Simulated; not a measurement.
# Hf2Br3: one candidate structure, part 3 of 3

Aim: relax Hf2Br3 from this start, Mg3P2 type (Pn-3m, No. 224), and see where it ends.

DFT PBE, scalar-relativistic, plane waves, PAW.

### 4 Relaxation repeated from the new cell

File input.yaml:

```yaml
crystal:
  lattice:
    - [6.4636380572, 0.0, 0.0]
    - [0.0, 6.4636380572, 0.0]
    - [0.0, 0.0, 6.4636380572]
  atoms:
    - { symbol: Hf, position: [0.25, 0.25, 0.25] }
    - { symbol: Hf, position: [0.25, 0.75, 0.75] }
    - { symbol: Hf, position: [0.75, 0.75, 0.25] }
    - { symbol: Hf, position: [0.75, 0.25, 0.75] }
    - { symbol: Br, position: [0.0, 0.5, 0.5] }
    - { symbol: Br, position: [0.0, 0.5, 0.0] }
    - { symbol: Br, position: [0.5, 0.0, 0.5] }
    - { symbol: Br, position: [0.0, 0.0, 0.5] }
    - { symbol: Br, position: [0.5, 0.0, 0.0] }
    - { symbol: Br, position: [0.5, 0.5, 0.0] }
basis:
  ecutwfc: 420
kpoints:
  mp_grid: { grid: [6, 6, 6] }
hamiltonian:
  xc: pbe
scf:
  occupations: { method: gaussian, width: 0.1 }
output:
  forces: true
  stress: true
  eigenvalues: true
relax:
  adjacent_minimum: "off"
  f_tol: 0.01
  max_steps: 80
  cell: { stress_tol: 0.05 }
```

Command:

```sh
> dft run input.yaml --threads 1 --pin off --max-ram 2560MiB --backend cpu --events-out ev --progress --plain --runs-dir out
```

What it wrote, cut to the lines that bear on the results:

```text
Warning: RAYON_NUM_THREADS=1 ignored (pool sized by the plan → 1); use --threads N
[...]
Pseudopotentials: kind: paw
Pseudopotential: Hf, paw, valence charge 26, recommended cutoff 420 eV (normal), Hf.paw
Pseudopotential: Br, paw, valence charge 7, recommended cutoff 420 eV (normal), Br.paw
Functional definition: PBE
[...]
Crystal: 10 atoms, lattice volume = 270.042 Å³
[...]
    - [6.4636380572, 0.0, 0.0]
    - [0.0, 6.4636380572, 0.0]
    - [0.0, 0.0, 6.4636380572]
  atoms:
    - { symbol: Hf, position: [0.25, 0.25, 0.25] }
    - { symbol: Hf, position: [0.25, 0.75, 0.75] }
    - { symbol: Hf, position: [0.75, 0.75, 0.25] }
    - { symbol: Hf, position: [0.75, 0.25, 0.75] }
    - { symbol: Br, position: [0.0, 0.5, 0.5] }
    - { symbol: Br, position: [0.0, 0.5, 0.0] }
    - { symbol: Br, position: [0.5, 0.0, 0.5] }
    - { symbol: Br, position: [0.0, 0.0, 0.5] }
    - { symbol: Br, position: [0.5, 0.0, 0.0] }
    - { symbol: Br, position: [0.5, 0.5, 0.0] }
```

Wall time 79 s (1 thread of Arm Neoverse V2, shared host); peak memory 0.69 GiB.

Step by step:

| step | energy from step 1 (eV/cell) | largest force component (eV/Å) | pressure (GPa) | volume (Å³) |
| --- | --- | --- | --- | --- |
| 1 | 0.0000 | 0.0000 | 0.00 | 270.04 |
| 2 | 0.0000 | 0.0000 | 0.00 | 270.04 |

Step 1 is the start. Step 2 repeats the geometry before it on a plane-wave basis chosen anew for that cell, so its energy need not be comparable with the rows above.

|  | before | after | change |
| --- | --- | --- | --- |
| a (Å) | 6.464 | 6.464 | 0.0 % |
| b (Å) | 6.464 | 6.464 | 0.0 % |
| c (Å) | 6.464 | 6.464 | 0.0 % |
| volume (Å³/atom) | 27.00 | 27.00 | 0.0 % |
| shortest distance (Å) | 2.799 | 2.799 | 0.0 % |
| space group (0.01 Å) | Pn-3m | Pn-3m | same |

The run keeps the 48 symmetry operations of the start, so it could not have lowered the symmetry.

### 5 Results

What follows sums up all 3 parts. Changes of volume or cell count from the first structure of part 1.

Formation energies count from the elements, computed with the same settings in runs not shown here.

| quantity | value |
| --- | --- |
| cell | a = 6.464 Å, b = 6.464 Å, c = 6.464 Å, α = 90.00°, β = 90.00°, γ = 90.00° |
| space group | Pn-3m (No. 224) |
| volume | 27.00 Å³/atom |
| gap on the mesh | none (metal) |
| formation energy from the elements | +0.126 eV/atom |

The space group stayed Pn-3m, and from the first guess the volume went from 29.39 to 27.00 Å³/atom. The formation energy of +0.13 eV/atom is positive, so the elements lie lower than this structure; another structure of the compound can lie lower. Spin-orbit coupling is left out for Hf.
